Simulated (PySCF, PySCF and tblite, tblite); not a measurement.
# C6H10O2: conformers and averaged spectra, part 4 of 4

PySCF and tblite. Atoms count from 0. Earlier steps stand in the parts before.

## Step 19: Couplings, conformer 4: B3LYP/pcSseg-1+pcJ-1

The job: settings as JSON, then the geometry in Å.

```
{"job": {"xc": "B3LYP", "basis": {"default": "pcSseg-1", "H": "pcJ-1"}, "nuclei": ["H", "F", "P", "Si", "B"], "kind": "j"}, "charge": 0, "multiplicity": 1}
O      3.227426    -1.128848    -0.219642
C      2.547921    -0.160325    -0.040007
C      1.068536    -0.175521     0.256456
C      0.297905     0.621799    -0.801094
C     -1.197965     0.552784    -0.513931
C     -1.628884    -0.898022    -0.328217
C     -0.737726    -1.582401     0.695689
O      0.621244    -1.489696     0.347743
H      2.973345     0.878664    -0.092634
H      0.945583     0.349187     1.235010
H      0.512178     0.176843    -1.787870
H      0.653035     1.664587    -0.824954
H     -1.416356     1.121086     0.408308
H     -1.769109     1.034485    -1.322839
H     -1.543259    -1.437661    -1.286774
H     -2.682063    -0.962699    -0.011181
H     -0.902719    -1.131981     1.698105
H     -0.965360    -2.655292     0.773932
```

Output:

```text
coarse grid: 14888 points
cycle   1  E = -384.7776091668  dE =  1.152e+00  |g| = 1.009e+00  |ddm| = 3.360e+00
cycle   2  E = -384.0470357998  dE =  7.306e-01  |g| = 2.165e+00  |ddm| = 3.560e+00
cycle   3  E = -384.9644516701  dE = -9.174e-01  |g| = 2.390e-01  |ddm| = 2.911e+00
cycle   4  E = -384.9737387627  dE = -9.287e-03  |g| = 1.339e-01  |ddm| = 2.931e-01
cycle   5  E = -384.9770240834  dE = -3.285e-03  |g| = 2.800e-02  |ddm| = 1.217e-01
cycle   6  E = -384.9771577489  dE = -1.337e-04  |g| = 1.084e-02  |ddm| = 2.981e-02
cycle   7  E = -384.9771807102  dE = -2.296e-05  |g| = 2.124e-03  |ddm| = 8.966e-03
cycle   8  E = -384.9771815911  dE = -8.809e-07  |g| = 6.788e-04  |ddm| = 2.944e-03
final grid: 143384 points
cycle   9  E = -385.0639030509  dE = -6.026e-05  |g| = 7.033e-03  |ddm| = 3.335e-02
cycle  10  E = -385.0638845042  dE =  1.855e-05  |g| = 1.203e-02  |ddm| = 1.320e-02
cycle  11  E = -385.0639129460  dE = -2.844e-05  |g| = 2.158e-03  |ddm| = 9.611e-03
cycle  12  E = -385.0639138280  dE = -8.820e-07  |g| = 4.040e-04  |ddm| = 2.078e-03
cycle  13  E = -385.0639138563  dE = -2.827e-08  |g| = 1.529e-04  |ddm| = 4.413e-04
cycle  14  E = -385.0639138604  dE = -4.169e-09  |g| = 4.981e-05  |ddm| = 1.633e-04
cycle  15  E = -385.0639138609  dE = -4.485e-10  |g| = 1.152e-05  |ddm| = 5.347e-05
converged SCF energy = -385.0639138609

Indirect spin-spin couplings (Hz)
  i      j    bonds     total        FC       PSO       DSO        SD
  8 H    9 H    3     -0.285    -0.359    -0.078     0.152         -
  8 H   11 H    4      0.265     0.023    -1.299     1.541         -
  8 H   15 H    6     -0.183    -0.017     0.973    -1.138         -
  8 H   16 H    5     -0.191    -0.046     0.805    -0.950         -
  8 H   17 H    5      0.444     0.670     1.235    -1.460         -
  9 H   10 H    3     13.322    13.676     2.109    -2.463         -
  9 H   11 H    3      2.567     2.483    -0.165     0.250         -
  9 H   13 H    4     -0.665    -0.469     1.209    -1.406         -
  9 H   14 H    5     -0.324    -0.057     1.293    -1.560         -
  9 H   15 H    5     -0.225    -0.047     0.817    -0.994         -
  9 H   16 H    4      0.538     0.244    -1.704     1.999         -
  9 H   17 H    4     -0.727    -0.445     1.368    -1.651         -
 10 H   11 H    2    -14.344   -14.381     1.749    -1.711         -
 10 H   12 H    3     14.119    14.483     2.172    -2.536         -
 10 H   13 H    3      4.491     4.520     0.006    -0.036         -
 10 H   15 H    4     -0.613    -0.396     1.267    -1.483         -
 10 H   16 H    5     -0.321    -0.042     1.326    -1.605         -
 11 H   12 H    3      4.495     4.504    -0.028     0.019         -
 11 H   13 H    3      3.157     3.257     0.295    -0.395         -
 11 H   14 H    4     -0.655    -0.438     1.268    -1.485         -
 11 H   15 H    4      1.235     1.453     1.458    -1.676         -
 11 H   16 H    5     -0.224    -0.038     0.866    -1.052         -
 11 H   17 H    5      0.489     0.785     1.545    -1.842         -
 12 H   13 H    2    -14.666   -14.652     1.861    -1.875         -
 12 H   14 H    3     14.179    14.557     2.223    -2.601         -
 12 H   15 H    3      4.419     4.451     0.046    -0.079         -
 12 H   16 H    4     -0.151    -0.334    -1.218     1.400         -
 12 H   17 H    4     -0.599    -0.342     1.285    -1.542         -
 13 H   14 H    3      4.473     4.517     0.067    -0.110         -
 13 H   15 H    3      3.007     3.124     0.369    -0.486         -
 13 H   16 H    4     -0.723    -0.501     1.283    -1.504         -
 13 H   17 H    4      1.571     1.799     1.498    -1.726         -
 14 H   15 H    2    -14.897   -14.893     1.916    -1.920         -
 14 H   16 H    3     13.158    13.570     2.195    -2.607         -
 14 H   17 H    3      5.232     5.261    -0.008    -0.021         -
 15 H   16 H    3      2.474     2.477     0.038    -0.041         -
 15 H   17 H    3      1.711     1.792     0.309    -0.390         -
 16 H   17 H    2    -13.112   -13.009     1.659    -1.762         -
```

Run time: 47 s. Hardware: 1 thread of Arm Neoverse V1, shared host; peak memory 1 GiB.

This run: HOMO -7.07 eV, LUMO -0.85 eV; dipole 4.13 D.

## Step 20: Averages: properties at PBE0/pcSseg-1

The job: settings as JSON, then the geometry in Å.

```
{"job": {"study": "conf", "smiles": "O=C[C@H]1CCCCO1", "search": {"seed": 2507, "n_embed": 90, "ff_keep": 18, "window": 4.0, "nmax": 5, "temps": [150, 200, 250, 298.15, 400], "t_ref": 298.15, "order": 0.001, "geom": true}, "level": {"nmr": {"xc": "PBE0", "basis": "pcSseg-1"}, "sp": {"xc": "PBE0", "basis": "def2-TZVP"}, "j": {"xc": "B3LYP", "basis": {"default": "pcSseg-1", "H": "pcJ-1"}, "nuclei": ["H", "F", "P", "Si", "B"], "top": 4}}, "kind": "conf"}, "charge": 0, "multiplicity": 1}
O     -3.259990    -0.295227    -0.245530
C     -2.473133     0.610605    -0.266250
C     -1.015395     0.475761     0.112381
C     -0.398615    -0.852268    -0.303681
C      1.082735    -0.867303     0.055746
C      1.766748     0.382294    -0.491289
C      1.010913     1.630207    -0.062824
O     -0.343227     1.574375    -0.440859
H     -2.761520     1.654242    -0.553958
H     -0.988713     0.543181     1.227110
H     -0.525876    -0.965266    -1.393539
H     -0.954580    -1.672940     0.172935
H      1.191521    -0.891813     1.155392
H      1.566982    -1.779401    -0.326552
H      1.785993     0.343430    -1.593726
H      2.812850     0.446776    -0.151154
H      1.085925     1.755148     1.038695
H      1.428824     2.534576    -0.528624
```

Output:

```text
conformer  sym    E(xTB)   E(DFT)   G(298.15 K)  weight  dipole/D
    1     C1      0.244    0.000    0.000   0.8695    3.104
    2     C1      0.000    0.930    1.324   0.0930    1.927
    3     C1      1.874    2.036    2.488   0.0131    2.981
    4     C1      3.102    2.008    2.118   0.0244    4.130

mean shielding (ppm) by class
class atoms           150 K      200 K      250 K   298.15 K      400 K
  0 O  0           -353.437   -354.182   -355.046   -355.863   -357.337
  1 C  1            -25.777    -25.852    -25.884    -25.863    -25.701
  2 C  2            101.435    101.467    101.504    101.539    101.603
  3 C  3            156.758    156.853    156.969    157.085    157.308
  4 C  4            159.242    159.326    159.423    159.515    159.679
  5 C  5            156.316    156.331    156.351    156.373     156.42
  6 C  6             114.15    114.238    114.356    114.484    114.757
  7 O  7             278.63    278.878    279.184    279.492      280.1
  8 H  8             21.429     21.422     21.416     21.413     21.413
  9 H  9             28.054     28.042     28.026     28.009     27.975
 10 H  10             30.21     30.184     30.153     30.123     30.068
 11 H  11            29.497     29.508     29.522     29.535      29.56
 12 H  12            29.978     29.974     29.969     29.964     29.953
 13 H  13            29.504     29.518     29.534      29.55      29.58
 14 H  14             29.77     29.781     29.794     29.806     29.831
 15 H  15            30.086     30.077     30.067     30.056     30.036
 16 H  16            27.894     27.881     27.868     27.855     27.834
 17 H  17            27.254     27.268     27.284     27.298      27.32
```

Run time: 7.1 min. Hardware: 1 thread of Arm Neoverse V1, shared host. This counts the runs that the step sums up.

The search (ETKDG and KDG, MMFF94s, GFN2-xTB) embedded 90 structures, kept 14 distinct ones after the force field and 9 after xTB; 4 were carried on (window 4.0 kcal/mol at the search's own energies). Energies: PBE0/def2-TZVP with D3(BJ).

The conformers at 298 K:

| no. | group | mirror pair | ΔE xTB | ΔE DFT | ΔG | weight (%) | μ (D) | O0–C1–C2–O7 (°) | A, B, C (GHz) |
| --- | --- | --- | --- | --- | --- | --- | --- | --- | --- |
| 1 | C1 | no | 0.24 | 0.00 | 0.00 | 87.0 | 3.10 | 161 | 4.27, 1.48, 1.16 |
| 2 | C1 | no | 0.00 | 0.93 | 1.32 | 9.3 | 1.93 | 155 | 3.23, 1.81, 1.51 |
| 3 | C1 | no | 1.87 | 2.04 | 2.49 | 1.3 | 2.98 | 5 | 3.11, 1.88, 1.60 |
| 4 | C1 | no | 3.10 | 2.01 | 2.12 | 2.4 | 4.13 | 3 | 4.19, 1.51, 1.21 |

Energies in kcal/mol. ΔG holds xTB vibrations and rotation, symmetry numbers and mirror pairs.

Weights (%) by temperature:

| no. | 150 K | 200 K | 250 K | 298 K | 400 K |
| --- | --- | --- | --- | --- | --- |
| 1 | 98.2 | 95.1 | 91.2 | 87.0 | 78.3 |
| 2 | 1.7 | 4.1 | 6.9 | 9.3 | 13.4 |
| 4 | 0.1 | 0.5 | 1.3 | 2.4 | 5.2 |
| 3 | 0.0 | 0.2 | 0.7 | 1.3 | 3.1 |

Other ways of weighting, at the same temperature:

| scheme | 1 | 2 | 4 | 3 | mean μ (D) |
| --- | --- | --- | --- | --- | --- |
| DFT free energy | 87 | 9 | 2 | 1 | 3.02 |
| DFT energy, symmetry counted | 78 | 16 | 3 | 3 | 2.94 |
| DFT energy alone | 78 | 16 | 3 | 3 | 2.94 |
| xTB energy, symmetry counted | 39 | 58 | 0 | 2 | 2.42 |
| xTB free energy | 55 | 43 | 0 | 2 | 2.60 |
| lowest conformer only | 100 | 0 | 0 | 0 | 3.10 |
| equal weights | 25 | 25 | 25 | 25 | 3.04 |

Shifts against references run at the same level (¹³C TMS 184.4, ¹H TMS 31.27, ¹⁷O H2O 334.6 ppm of shielding), by class of atoms, at 298 K:

| atoms | environment | no. 1 | no. 2 | no. 4 | average |
| --- | --- | --- | --- | --- | --- |
| C1 | aldehyde carbonyl carbon | 210.1 | 215.4 | 198.5 | 210.3 |
| C2 | sp3 CH bonded to O, α to a carbonyl | 83.0 | 81.6 | 84.2 | 82.9 |
| C6 | sp3 CH2 bonded to O | 70.3 | 67.4 | 68.8 | 69.9 |
| C5 | sp3 CH2 in a ring | 28.1 | 27.6 | 27.5 | 28.0 |
| C3 | sp3 CH2 in a ring | 27.7 | 24.2 | 26.8 | 27.3 |
| C4 | sp3 CH2 in a ring | 25.2 | 21.8 | 26.1 | 24.9 |
| H8 | hydrogen on an aldehyde carbonyl carbon | 9.83 | 10.21 | 9.41 | 9.85 |
| H17 | hydrogen on an sp3 CH2 bonded to O | 4.02 | 3.41 | 4.00 | 3.97 |
| H16 | hydrogen on an sp3 CH2 bonded to O | 3.36 | 3.89 | 3.20 | 3.41 |
| H9 | hydrogen on an sp3 CH bonded to O, α to a carbonyl | 3.21 | 3.62 | 3.39 | 3.26 |
| H11 | hydrogen on an sp3 CH2 in a ring | 1.78 | 1.37 | 1.55 | 1.73 |
| H13 | hydrogen on an sp3 CH2 in a ring | 1.77 | 1.25 | 1.86 | 1.72 |
| H14 | hydrogen on an sp3 CH2 in a ring | 1.50 | 1.09 | 1.47 | 1.46 |
| H12 | hydrogen on an sp3 CH2 in a ring | 1.29 | 1.41 | 1.36 | 1.30 |
| H15 | hydrogen on an sp3 CH2 in a ring | 1.18 | 1.52 | 1.17 | 1.21 |
| H10 | hydrogen on an sp3 CH2 in a ring | 1.04 | 2.05 | 1.09 | 1.14 |
| O0 | aldehyde oxygen | 687.5 | 716.9 | 688.5 | 690.4 |
| O7 | ether oxygen | 56.1 | 46.8 | 58.0 | 55.1 |

Couplings (Hz, B3LYP/pcSseg-1+pcJ-1; one pair named for each class), from conformers that hold 100 % of the weight:

| pair | bonds | no. 1 | no. 2 | no. 4 | average |
| --- | --- | --- | --- | --- | --- |
| H10–H11 | 2 | -15.3 | -14.5 | -14.3 | -15.2 |
| H14–H15 | 2 | -14.9 | -14.8 | -14.9 | -14.9 |
| H12–H13 | 2 | -14.9 | -15.2 | -14.7 | -14.9 |
| H16–H17 | 2 | -13.0 | -13.3 | -13.1 | -13.0 |
| H10–H12 | 3 | 14.4 | 2.8 | 14.1 | 13.1 |
| H12–H14 | 3 | 14.1 | 3.2 | 14.2 | 13.0 |
| H14–H16 | 3 | 13.2 | 2.0 | 13.2 | 12.0 |
| H9–H10 | 3 | 12.1 | 1.7 | 13.3 | 11.0 |
| H14–H17 | 3 | 5.2 | 2.4 | 5.2 | 4.9 |
| H10–H13 | 3 | 4.5 | 4.8 | 4.5 | 4.5 |
| H11–H12 | 3 | 4.4 | 5.2 | 4.5 | 4.5 |
| H13–H14 | 3 | 4.5 | 4.3 | 4.5 | 4.5 |
| H13–H17 | 4 | 1.5 | 0.0 | 1.6 | 1.4 |
| H11–H15 | 4 | 1.5 | 0.0 | 1.2 | 1.4 |
| H9–H16 | 4 | 0.9 | 0.0 | 0.5 | 0.8 |
| H9–H17 | 4 | -0.7 | -1.3 | -0.7 | -0.8 |
| H13–H16 | 4 | -0.7 | -0.6 | -0.7 | -0.7 |
| H9–H13 | 4 | -0.6 | -0.9 | -0.7 | -0.6 |
| H11–H14 | 4 | -0.6 | -0.7 | -0.7 | -0.6 |
| H12–H17 | 4 | -0.6 | -0.7 | -0.6 | -0.6 |

Effective distances for nuclear Overhauser effects, ⟨r⁻⁶⟩^(−1/6) over all pairs of two classes (Å): H10···H11 1.77; H12···H13 1.77; H14···H15 1.77; H16···H17 1.78; H9···H11 2.45; H9···H16 2.45; H14···H17 2.46; H15···H16 2.47.

## Step 21: Outcome

This closing draws on all 4 parts.

```
                           quantity                                                           value
                         conformers             4; the first in weight is no. 1 (C1), 87 % at 298 K
            root-mean-square dipole                                                          3.04 D
averaged ¹³C shifts (PBE0/pcSseg-1)                         210.3, 82.9, 69.9, 28.0, 27.3, 24.9 ppm
 averaged ¹H shifts (PBE0/pcSseg-1)  9.85, 3.97, 3.41, 3.26, 1.73, 1.72, 1.46, 1.30, 1.21, 1.14 ppm
```

Conformer 1 leads with 87 % at 298 K, and its share goes from 98 % at 150 K to 78 % at 400 K. xTB puts no. 2 lowest, DFT no. 1. Among conformers over 5 %, H10 differs by 1.01 ppm, while the average moves by 0.14 ppm from 150 to 400 K. Among vicinal couplings, H9–H10 differs most between the conformers listed (12.1 for no. 1, 1.7 for no. 2, 13.3 for no. 4; average 11.0 Hz).
